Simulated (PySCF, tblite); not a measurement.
# C4H4FNSe: geometry, infrared bands and NMR shifts

Wanted: the infrared bands and NMR shifts of C4H4FNSe (`Cc1ncc(F)[se]1`), by calculation.

Computed with tblite 0.8.0 and PySCF 2.14.0, with density-fitted response routines of our own, on a single molecule in the gas phase. Atoms are numbered from 0 throughout.

**1. The molecule as given**

11 atoms, charge 0, multiplicity 1; geometry from: force field or distance geometry start.

Bonds of the start (Å): C0–C1 1.50, C1–N2 1.30, N2–C3 1.28, C3–C4 1.36, C4–F5 1.37, C4–Se6 2.04, Se6–C1 2.03, C0–H7 1.10, C0–H8 1.11, C0–H9 1.12, C3–H10 1.13.

**2. Relaxing the molecule with GFN2-xTB**

Job settings and geometry (Å):

```
{"job": {"kind": "relax", "xc": "GFN2-xTB", "basis": "xTB"}, "charge": 0, "multiplicity": 1}
C     -2.085100    -0.059500     0.086500
C     -0.601600     0.135500     0.058600
N      0.267100    -0.770400    -0.260600
C      1.539000    -0.629300    -0.298700
C      2.105000     0.555900     0.069400
F      3.442900     0.847100     0.081300
Se     0.520700     1.761800     0.526200
H     -2.292400    -1.134400    -0.039700
H     -2.507000     0.255000     1.065000
H     -2.596000     0.525200    -0.715900
H      2.212900    -1.484300    -0.598000
```

Run with:

```bash
$ OMP_NUM_THREADS=1 python probes_run.py task.json out
```

The driver reads the jobs from task.json and runs them one after another.

**Question.** This job is followed by: GFN2-xTB harmonic vibrations, gas phase; GIAO PBE0/pcSseg-1 NMR shielding, non-relativistic, gas phase. What will the session give for the following? strongest single infrared mode (GFN2-xTB); zero-point energy (GFN2-xTB); 13C shifts against TMS (PBE0/pcSseg-1); 1H shifts against TMS (PBE0/pcSseg-1, means over atoms taken as alike); 15N shifts against NH3 (PBE0/pcSseg-1); 19F shifts against CFCl3 (PBE0/pcSseg-1); 77Se shifts against Me2Se (PBE0/pcSseg-1).

As calculated:

| quantity | value |
| --- | --- |
| strongest single infrared mode (GFN2-xTB) | 1129 cm⁻¹, 180 km/mol |
| zero-point energy (GFN2-xTB) | 44.7 kcal/mol |
| 13C shifts against TMS (PBE0/pcSseg-1) | 187.5, 172.5, 124.7, 26.9 ppm |
| 1H shifts against TMS (PBE0/pcSseg-1, means over atoms taken as alike) | 7.10, 2.88 ppm |
| 15N shifts against NH3 (PBE0/pcSseg-1) | 358.6 ppm |
| 19F shifts against CFCl3 (PBE0/pcSseg-1) | -136.3 ppm |
| 77Se shifts against Me2Se (PBE0/pcSseg-1) | 608 ppm |

What this shows: Relaxing lowered the energy by 0.793 eV in 28 steps; the close pair that moved most is C4–Se6, from 2.043 to 1.872 Å. No mode is imaginary among the 27: a minimum at this level. The strongest single mode, at 1129 cm⁻¹, moves mainly C4. GFN2-xTB is a fitted tight-binding method: band positions and strengths are rough. Its intensities can rank the bands wrongly. At PBE0/pcSseg-1: The largest span, 1019 ppm, is at Se6, where the paramagnetic term is -1849 ppm. NICS(1)zz of -18 ppm above the planar ring from C1 marks a diatropic (aromatic) ring current. Spin-orbit coupling is left out, which matters for shieldings and couplings at and beside the heavy atoms.

Wall-clock with 11 atoms in the input: PBE0/pcSseg-1 NMR shielding in PySCF, 49 s, on one thread of Intel Xeon at 2.7 GHz. The hosts were shared with other jobs.
